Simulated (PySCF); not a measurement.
**C5HF2N: a tour of settings**

Which settings matter for C5HF2N (`N#C/C(F)=C1C=C\1F`)?

The runs use PySCF 2.14.0, with density-fitted response routines of our own; the level of theory stands in each step. All values are computed, except where a source is named. Atoms are numbered from 0 throughout.

## 1. The molecule as given

9 atoms, charge 0, multiplicity 1; geometry from: GFN2-xTB.

Bonds of the start (Å): N0–C1 1.15, C1–C2 1.41, C2–F3 1.36, C2–C4 1.32, C4–C5 1.46, C5–C6 1.32, C6–F7 1.30, C6–C4 1.43, C5–H8 1.06.

## 2. Shielding tensors: PBE0/STO-3G

What the job is given:

```
{"job": {"kind": "nmr", "xc": "PBE0", "basis": "STO-3G", "pop": false, "gauge": [10, 10, 10], "scf": {"max_cycle": 53}}, "charge": 0, "multiplicity": 1}
N      3.096365     0.547956     0.426917
C      2.115011    -0.016038     0.244751
C      0.903019    -0.701369     0.021830
F      0.999308    -2.045500    -0.177934
C     -0.281394    -0.108388    -0.000481
C     -1.137323     1.075622     0.102149
C     -1.709658    -0.092151    -0.133944
F     -2.791043    -0.778979    -0.341578
H     -1.180723     2.124842     0.260348
```

Level: common gauge origin PBE0/STO-3G NMR shielding, non-relativistic, gas phase.

Command:

```console
$ OMP_NUM_THREADS=1 python probes_run.py task.json out
```

The driver reads the jobs from task.json and runs them one after another.

Standard output:

```text
final grid: 95616 points
cycle   1  E = -438.8318143814  dE =  1.985e+00  |g| = 6.832e-01  |ddm| = 4.944e+00
cycle   2  E = -438.4547968540  dE =  3.770e-01  |g| = 1.367e+00  |ddm| = 2.447e+00
cycle   3  E = -438.9867244475  dE = -5.319e-01  |g| = 1.692e-01  |ddm| = 1.624e+00
cycle   4  E = -438.9938859390  dE = -7.161e-03  |g| = 6.153e-02  |ddm| = 2.650e-01
cycle   5  E = -438.9947973877  dE = -9.114e-04  |g| = 2.724e-02  |ddm| = 1.020e-01
cycle   6  E = -438.9950248396  dE = -2.275e-04  |g| = 3.556e-03  |ddm| = 3.859e-02
cycle   7  E = -438.9950284020  dE = -3.562e-06  |g| = 1.999e-03  |ddm| = 7.287e-03
cycle   8  E = -438.9950295628  dE = -1.161e-06  |g| = 3.646e-04  |ddm| = 2.680e-03
cycle   9  E = -438.9950296214  dE = -5.857e-08  |g| = 1.172e-04  |ddm| = 8.645e-04
cycle  10  E = -438.9950296260  dE = -4.640e-09  |g| = 2.941e-05  |ddm| = 2.149e-04
cycle  11  E = -438.9950296263  dE = -2.768e-10  |g| = 6.765e-06  |ddm| = 4.827e-05
converged SCF energy = -438.9950296263

GIAO shielding tensors (ppm)
atom      isotropic    diamagn.    paramagn.     s11        s22        s33       span
  0 N     1754.288    1194.522     559.766    -75.502   2524.050   2814.316   2889.818
  1 C      341.770     590.972    -249.202    238.923    308.670    477.718    238.795
  2 C      471.439     667.433    -195.995     60.432    630.936    722.947    662.515
  3 F      825.009      46.620     778.389    280.529    985.085   1209.414    928.886
  4 C      355.261     584.160    -228.899    212.638    340.337    512.809    300.171
  5 C      893.553     986.085     -92.533   -144.241   1123.025   1701.874   1846.115
  6 C      130.556     235.807    -105.251   -230.600    184.707    437.562    668.162
  7 F      492.147    -269.008     761.156    107.376    285.729   1083.337    975.961
  8 H      770.497     859.841     -89.344   -384.360   1085.904   1609.947   1994.307
```

Run time: 1.7 s. Hardware: 1 thread of Arm Neoverse V2, shared host.

It converged, yet the result is unsound: a common gauge origin replaces GIAOs, so the shieldings depend on where the origin lies; the basis STO-3G is minimal.

## 3. Spin-spin couplings: KT3/aug-cc-pVDZ

The job, as its differences from that of step 2:

```diff
@@ -1,2 +1,2 @@
-{"job": {"kind": "nmr", "xc": "PBE0", "basis": "STO-3G", "pop": false, "gauge": [10, 10, 10], "scf": {"max_cycle": 53}}, "charge": 0, "multiplicity": 1}
+{"job": {"kind": "j", "xc": "KT3", "basis": "aug-cc-pVDZ", "grid": 3}, "charge": 0, "multiplicity": 1}
 N      3.096365     0.547956     0.426917
```

Level: KT3/aug-cc-pVDZ indirect spin-spin coupling, non-relativistic, gas phase.

Standard output:

```text
coarse grid: 9288 points
cycle   1  E = -451.6255923424  dE =  1.545e+00  |g| = 7.849e-01  |ddm| = 1.292e+01
cycle   2  E = -451.0202111415  dE =  6.054e-01  |g| = 1.829e+00  |ddm| = 4.962e+00
cycle   3  E = -451.7100119552  dE = -6.898e-01  |g| = 3.967e-01  |ddm| = 3.786e+00
cycle   4  E = -451.7455976817  dE = -3.559e-02  |g| = 1.307e-01  |ddm| = 1.016e+00
cycle   5  E = -451.7487270048  dE = -3.129e-03  |g| = 5.765e-02  |ddm| = 3.975e-01
cycle   6  E = -451.7494155059  dE = -6.885e-04  |g| = 2.086e-02  |ddm| = 1.563e-01
cycle   7  E = -451.7495278140  dE = -1.123e-04  |g| = 4.507e-03  |ddm| = 6.099e-02
cycle   8  E = -451.7495325613  dE = -4.747e-06  |g| = 2.383e-03  |ddm| = 1.544e-02
final grid: 122824 points
cycle   9  E = -451.7735941175  dE = -5.888e-05  |g| = 2.716e-02  |ddm| = 8.542e-01
cycle  10  E = -451.7729922590  dE =  6.019e-04  |g| = 6.104e-02  |ddm| = 1.331e-01
cycle  11  E = -451.7737107264  dE = -7.185e-04  |g| = 7.546e-03  |ddm| = 1.051e-01
cycle  12  E = -451.7737258028  dE = -1.508e-05  |g| = 8.138e-04  |ddm| = 1.731e-02
cycle  13  E = -451.7737258802  dE = -7.737e-08  |g| = 5.822e-04  |ddm| = 2.668e-03
cycle  14  E = -451.7737259590  dE = -7.880e-08  |g| = 1.390e-04  |ddm| = 1.295e-03
cycle  15  E = -451.7737259635  dE = -4.465e-09  |g| = 4.448e-05  |ddm| = 4.149e-04
cycle  16  E = -451.7737259639  dE = -4.500e-10  |g| = 8.345e-06  |ddm| = 1.499e-04
converged SCF energy = -451.7737259639

Indirect spin-spin couplings (Hz)
  i      j    bonds     total        FC       PSO       DSO        SD
  0 N    1 C    1    -10.788    -7.375     1.255    -0.023    -4.646
  0 N    2 C    2      5.207     4.135     0.624     0.055     0.393
  0 N    3 F    3     -3.737    -2.636    -2.222     0.150     0.971
  0 N    4 C    3     -1.986    -1.485     0.147     0.029    -0.677
  0 N    5 C    4     -1.060    -0.400    -0.263     0.014    -0.411
  0 N    6 C    4      0.280    -0.045     0.224     0.026     0.075
  0 N    7 F    5      0.667     0.024     0.271     0.091     0.281
  0 N    8 H    5      0.220     0.260    -0.045     0.041    -0.036
  1 C    2 C    1    151.359   152.872    -2.281     0.350     0.419
  1 C    3 F    2     32.171    34.554    -2.916     0.017     0.517
  1 C    4 C    2     11.169    11.309     0.088     0.036    -0.264
  1 C    5 C    3     -1.621    -1.492    -0.014     0.009    -0.124
  1 C    6 C    3      6.413     6.400     0.028    -0.041     0.027
  1 C    7 F    4      3.163     3.100     0.025    -0.197     0.236
  1 C    8 H    4      1.382     1.418     0.033    -0.023    -0.047
  2 C    3 F    1   -184.575  -213.850    20.291     1.030     7.954
  2 C    4 C    1    193.552   196.325    -5.453     0.342     2.338
  2 C    5 C    2     -1.089    -1.065    -0.974    -0.052     1.002
  2 C    6 C    2     -8.198    -6.681    -1.410    -0.028    -0.078
  2 C    7 F    3     -5.603    -3.741    -1.752    -0.193     0.082
  2 C    8 H    3     -3.920    -3.425    -0.146    -0.273    -0.076
  3 F    4 C    2     33.549    36.474    -9.613    -0.064     6.752
  3 F    5 C    3      2.747     9.421    -7.952    -0.341     1.618
  3 F    6 C    3     10.681     6.193     3.328    -0.029     1.189
  3 F    7 F    4      4.611     4.124     4.847    -0.285    -4.075
  3 F    8 H    4      0.425     2.775    -0.986    -1.359    -0.005
  4 C    5 C    1     41.304    43.583    -1.518     0.217    -0.978
  4 C    6 C    1     47.337    49.691    -2.172     0.299    -0.480
  4 C    7 F    2      4.718     7.377    -1.617    -0.313    -0.729
  4 C    8 H    2      0.248     0.310     0.268    -0.550     0.220
  5 C    6 C    1     74.909    75.566    -3.734     0.247     2.830
  5 C    7 F    2    -15.487     0.988   -22.452    -0.515     6.492
  5 C    8 H    1    273.234   272.660    -0.937     0.771     0.740
  6 C    7 F    1   -358.375  -324.060   -28.241     0.948    -7.022
  6 C    8 H    2     -5.852    -5.853     0.451    -0.720     0.269
  7 F    8 H    3    -11.585    -6.776    -3.536    -1.802     0.529
```

Run time: 35 s. Hardware: 1 thread of Arm Neoverse V2, shared host.

This basis has no tight s functions, so the Fermi-contact terms are rough.

Couplings of 1 Hz or more, nine at most for each number of bonds (isotopes 13C, 19F, 1H, 15N):

| pair | bonds | J (Hz) | Fermi contact (Hz) | dihedral (°) |
| --- | --- | --- | --- | --- |
| C6–F7 | 1 | -358.4 | -324.1 | – |
| C5–H8 | 1 | 273.2 | 272.7 | – |
| C2–C4 | 1 | 193.6 | 196.3 | – |
| C2–F3 | 1 | -184.6 | -213.8 | – |
| C1–C2 | 1 | 151.4 | 152.9 | – |
| C5–C6 | 1 | 74.9 | 75.6 | – |
| C4–C6 | 1 | 47.3 | 49.7 | – |
| C4–C5 | 1 | 41.3 | 43.6 | – |
| N0–C1 | 1 | -10.8 | -7.4 | – |
| F3–C4 | 2 | 33.5 | 36.5 | – |
| C1–F3 | 2 | 32.2 | 34.6 | – |
| C5–F7 | 2 | -15.5 | 1.0 | – |
| C1–C4 | 2 | 11.2 | 11.3 | – |
| C2–C6 | 2 | -8.2 | -6.7 | – |
| C6–H8 | 2 | -5.9 | -5.9 | – |
| N0–C2 | 2 | 5.2 | 4.1 | – |
| C4–F7 | 2 | 4.7 | 7.4 | – |
| C2–C5 | 2 | -1.1 | -1.1 | – |
| F7–H8 | 3 | -11.6 | -6.8 | 0 |
| F3–C6 | 3 | 10.7 | 6.2 | 0 |
| C1–C6 | 3 | 6.4 | 6.4 | -180 |
| C2–F7 | 3 | -5.6 | -3.7 | 0 |
| C2–H8 | 3 | -3.9 | -3.4 | 0 |
| N0–F3 | 3 | -3.7 | -2.6 | – |
| F3–C5 | 3 | 2.7 | 9.4 | 180 |
| N0–C4 | 3 | -2.0 | -1.5 | – |
| C1–C5 | 3 | -1.6 | -1.5 | 0 |
| F3–F7 | 4 | 4.6 | 4.1 | – |
| C1–F7 | 4 | 3.2 | 3.1 | – |
| C1–H8 | 4 | 1.4 | 1.4 | – |
| N0–C5 | 4 | -1.1 | -0.4 | – |

Quadrupole couplings from the field gradients of the same density:

```csv
atom,isotope,eQq/h (MHz),η
N0,14N,-3.476,0.55
```

## 4. Ultraviolet spectrum: KT2/6-31++G**

The job, as its differences from that of step 3:

```diff
@@ -1,2 +1,2 @@
-{"job": {"kind": "j", "xc": "KT3", "basis": "aug-cc-pVDZ", "grid": 3}, "charge": 0, "multiplicity": 1}
+{"job": {"kind": "uv", "xc": "KT2", "basis": "6-31++G**", "nstates": 12, "ntriplets": 0, "tda": false, "scf": {"guess": "random", "max_cycle": 62}}, "charge": 0, "multiplicity": 1}
 N      3.096365     0.547956     0.426917
```

With the program's defaults for keys left out, this is: TDDFT KT2/6-31++G**, vertical, gas phase, core orbitals frozen in the response.

Standard output:

```text
start from random orthonormal orbitals
final grid: 95616 points
cycle   1  E = -426.2367296535  dE = -3.004e+02  |g| = 8.593e+00  |ddm| = 5.212e+04
cycle   2  E = -358.3949889633  dE =  6.784e+01  |g| = 8.898e+00  |ddm| = 2.253e+04
cycle   3  E = -413.8449142244  dE = -5.545e+01  |g| = 7.845e+00  |ddm| = 2.201e+04
cycle   4  E = -444.5434226188  dE = -3.070e+01  |g| = 4.406e+00  |ddm| = 1.219e+03
cycle   5  E = -416.3270058632  dE =  2.822e+01  |g| = 8.119e+00  |ddm| = 3.021e+01
cycle   6  E = -451.6656491239  dE = -3.534e+01  |g| = 1.578e+00  |ddm| = 2.021e+01
cycle   7  E = -451.2610769695  dE =  4.046e-01  |g| = 2.073e+00  |ddm| = 4.939e+00
cycle   8  E = -452.0225895147  dE = -7.615e-01  |g| = 1.101e+00  |ddm| = 5.169e+00
cycle   9  E = -452.2518937921  dE = -2.293e-01  |g| = 5.670e-01  |ddm| = 2.957e+00
cycle  10  E = -452.3165860246  dE = -6.469e-02  |g| = 2.341e-01  |ddm| = 1.681e+00
cycle  11  E = -452.3255978796  dE = -9.012e-03  |g| = 1.334e-01  |ddm| = 7.025e-01
cycle  12  E = -452.3301359362  dE = -4.538e-03  |g| = 2.306e-02  |ddm| = 2.234e-01
cycle  13  E = -452.3302187622  dE = -8.283e-05  |g| = 1.263e-02  |ddm| = 1.241e-01
cycle  14  E = -452.3302701521  dE = -5.139e-05  |g| = 3.124e-03  |ddm| = 4.341e-02
cycle  15  E = -452.3302722137  dE = -2.062e-06  |g| = 1.151e-03  |ddm| = 9.544e-03
cycle  16  E = -452.3302725089  dE = -2.952e-07  |g| = 2.312e-04  |ddm| = 4.343e-03
cycle  17  E = -452.3302725276  dE = -1.876e-08  |g| = 7.012e-05  |ddm| = 1.298e-03
cycle  18  E = -452.3302725280  dE = -3.237e-10  |g| = 5.644e-05  |ddm| = 2.352e-04
cycle  19  E = -452.3302725285  dE = -5.008e-10  |g| = 2.754e-05  |ddm| = 1.361e-04
converged SCF energy = -452.3302725285

Static polarisability (au): isotropic 65.013, principal 34.502 59.173 101.364

Singlet excitations
state   eV       nm        f      main configurations
  1   3.9211    316.2   0.02237   H->L 0.93
  2   4.4093    281.2   0.00181   H->L+1 1.00
  3   5.0229    246.8   0.00046   H->L+3 1.00
  4   5.7255    216.5   0.00344   H->L+4 0.99
  5   5.7402    216.0   0.39220   H->L+2 0.84
  6   6.1200    202.6   0.00001   H-1->L 1.00
  7   6.2138    199.5   0.00075   H->L+5 1.00
  8   6.4366    192.6   0.00080   H-2->L 0.99
  9   6.5148    190.3   0.00522   H-3->L 0.94
 10   6.8905    179.9   0.00501   H->L+6 0.97
 11   7.0054    177.0   0.00030   H->L+7 0.98
 12   7.1899    172.4   0.00011   H-1->L+2 0.92
```

It took 25 s on 1 thread of Arm Neoverse V2, shared host.

Despite a poor start guess, the SCF converged in 19 cycles.

The orbitals next to the gap, with their largest atomic shares:

| orbital | eV | atoms |
| --- | --- | --- |
| HOMO−3 | -8.87 | C1 41 %, N0 40 %, F3 10 % |
| HOMO−2 | -8.84 | N0 74 %, C1 12 %, F3 5 % |
| HOMO−1 | -8.54 | N0 49 %, C1 38 % |
| HOMO | -5.95 | C2 31 %, C4 17 %, N0 17 % |
| LUMO | -2.44 | C5 50 %, C6 31 %, F7 6 % |
| LUMO+1 | -1.63 | N0 21 %, C2 16 %, C1 14 % |
| LUMO+2 | -1.36 | C4 32 %, C6 19 %, N0 18 % |

With each of the 12 states as a Gaussian band of 0.4 eV half-width at 1/e, the curve within the window shown has maxima at 316 nm (ε 920), 216 nm (ε 16,000) L/(mol cm). Beyond the last state computed it falls off for lack of states. The curve at chosen wavelengths:

(nm, ε (L/mol/cm)): (166, 27), (174, 170), (183, 367), (191, 749), (199, 3462), (207, 10473), (216, 16020), (224, 12681), (232, 6347), (241, 1898), (249, 498), (257, 137), (265, 93), (274, 160), (282, 286), (290, 468), (298, 672), (307, 855), (315, 922), (323, 883), (332, 742), (340, 577), (348, 416), (356, 280), (365, 167), (373, 101)

Further results of this job:

```
           property  computed
  dipole moment (D)      5.35
polarisability (Å³)      9.63
 HOMO–LUMO gap (eV)      3.52
      −ε(HOMO) (eV)      5.95
```

(Continued in part 2 of 2.)
